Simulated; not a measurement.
# MgCd3O: one candidate of a structure search, part 4 of 4

Aim: relax a trial structure of MgCd3O and see where it ends.

DFT PBE, scalar-relativistic, plane waves, PAW.

### Step 7. A run with other settings

Input file input.yaml:

```yaml
crystal:
  lattice:
    - [7.4862319296, 0.0, 0.0]
    - [-3.7431159648, 6.4832670297, 0.0]
    - [0.0, 0.0, 4.6761833954]
  atoms:
    - { symbol: Mg, position: [0.0, 0.0, 0.5] }
    - { symbol: Mg, position: [0.0, 0.0, 0.0] }
    - { symbol: Cd, position: [0.7944063005, 0.5888126011, 0.75] }
    - { symbol: Cd, position: [0.2055936995, 0.7944063005, 0.25] }
    - { symbol: Cd, position: [0.5888126011, 0.7944063005, 0.25] }
    - { symbol: Cd, position: [0.4111873989, 0.2055936995, 0.75] }
    - { symbol: Cd, position: [0.2055936995, 0.4111873989, 0.25] }
    - { symbol: Cd, position: [0.7944063005, 0.2055936995, 0.75] }
    - { symbol: O, position: [0.6666666667, 0.3333333333, 0.25] }
    - { symbol: O, position: [0.3333333333, 0.6666666667, 0.75] }
basis:
  ecutwfc: 420
kpoints:
  mp_grid: { grid: [6, 6, 8] }
hamiltonian:
  xc: pbe
scf:
  occupations: { method: gaussian, width: 0.1 }
  max_iter: 50
output:
  forces: true
  eigenvalues: true
  stress: true
magnetization:
  spin_polarized: true
  initial_magnetization: 7
```

Started as:

```bash
> dft run input.yaml --threads 1 --pin off --max-ram 2560MiB --backend cpu --events-out ev --progress --plain --runs-dir out
```

The program printed (excerpt; [...] marks lines left out):

```text
Warning: RAYON_NUM_THREADS=1 ignored (pool sized by the plan → 1); use --threads N
[...]
Pseudopotentials: kind: paw
Pseudopotential: Mg, paw, valence charge 10, recommended cutoff 420 eV (normal), Mg.paw
Pseudopotential: Cd, paw, valence charge 20, recommended cutoff 420 eV (normal), Cd.paw
Pseudopotential: O, paw, valence charge 6, recommended cutoff 420 eV (normal), O.paw
Functional definition: PBE
[...]
Crystal: 10 atoms, lattice volume = 226.960 Å³
Basis set: ecut = 420 eV, 4443 PW (Γ), exchange–correlation on 108×108×64 points (8 copies of the dense FFT grid, shifted against one another)
[...]
WARN: the starting moments were not kept: the SCF closed with an absolute magnetisation of 4.7e-5 μB, where they sum to 7 μB in size (10 sites). That is at most 0.1 of that sum. Measured as dr2_m measures the in/out step, that magnetisation stands 1.2e-10 eV from none, at or under the [...]
  atom   2  Mg     0.00000000    -0.00000000     0.00000000
  atom   3  Cd     0.00000000     0.00060984    -0.00000000
  atom   4  Cd    -0.00052813     0.00030492     0.00000000
  atom   5  Cd     0.00052813     0.00030492    -0.00000000
  atom   6  Cd    -0.00052813    -0.00030492     0.00000000
  atom   7  Cd     0.00000000    -0.00060984     0.00000000
  atom   8  Cd     0.00052813    -0.00030492     0.00000000
[...]
--- Stress (GPa, compression-positive) ---
       -0.004851       0.000000       0.000000
        0.000000      -0.004851       0.000000
        0.000000       0.000000      -0.001840
  P = ⅓ Tr σ = -0.0038 GPa (-0.038 kbar)
--- Band table (eV; the first three rows and the last of 70) ---
[...]
```

Run time: 4.1 min. Hardware: 1 thread of Intel Xeon at 2.50GHz (Skylake/Cascade Lake), shared host; peak memory 1.2 GiB.

### Step 8. A look at that input

The program finished normally, with warnings (seeded moment not kept). Its log warns: «the starting moments were not kept: the SCF closed with an absolute magnetisation of 4.7e-5 μB, where they sum to 7 μB in size (10 sites) ...»

In the input, magnetization.spin_polarized is true; magnetization.initial_magnetization is 7. A typed moment is only a start; here the run ends at the energy of the run without it (within 1 meV an atom), so the result stands.

No remedy is needed.

| run | ending | energy change | pressure (GPa) | gap (eV) | force (eV/Å) | cycles | time |
| --- | --- | --- | --- | --- | --- | --- | --- |
| step 6 | converged | 0 | 0.0 | 0.00 | 0.00 | - | 7 min |
| altered | converged | 0.0 meV/atom | 0.0 | 0.00 | 0.00 | 18 | 4.1 min |

With the changed spin polarisation the energy stays within 0.5 meV/atom: no moment survives, so both runs end on the same non-magnetic state.

### Step 9. What came out

This closing draws on all 4 parts. Changes of volume or cell count from the first structure of part 1.

```
                                                              quantity                                                                       value
                                symmetry at the end (tolerance 0.05 Å)                                              space group P6_3/mmc (No. 194)
                                                     conventional cell  a = 7.486 Å, b = 7.486 Å, c = 4.676 Å, α = 90.00°, β = 90.00°, γ = 120.00°
                                                                volume                                                               22.70 Å³/atom
energy over the elements (uncorrected; H, N, O, F and Cl as molecules)                                                               +0.27 eV/atom
                                                       gap on the mesh                                                                none (metal)
```

What this shows: The space group P6_3/mmc (No. 194) is kept, and the volume per atom grows by 25.5 % from the first guess. With a positive formation energy it can't be a ground state. No finished test with a distortion of lower symmetry is shown, so the end may be a saddle point. A spin-polarised run here lost its starting moments, which speaks against magnetism, though one start doesn't rule it out. Other magnetic orders were not searched.
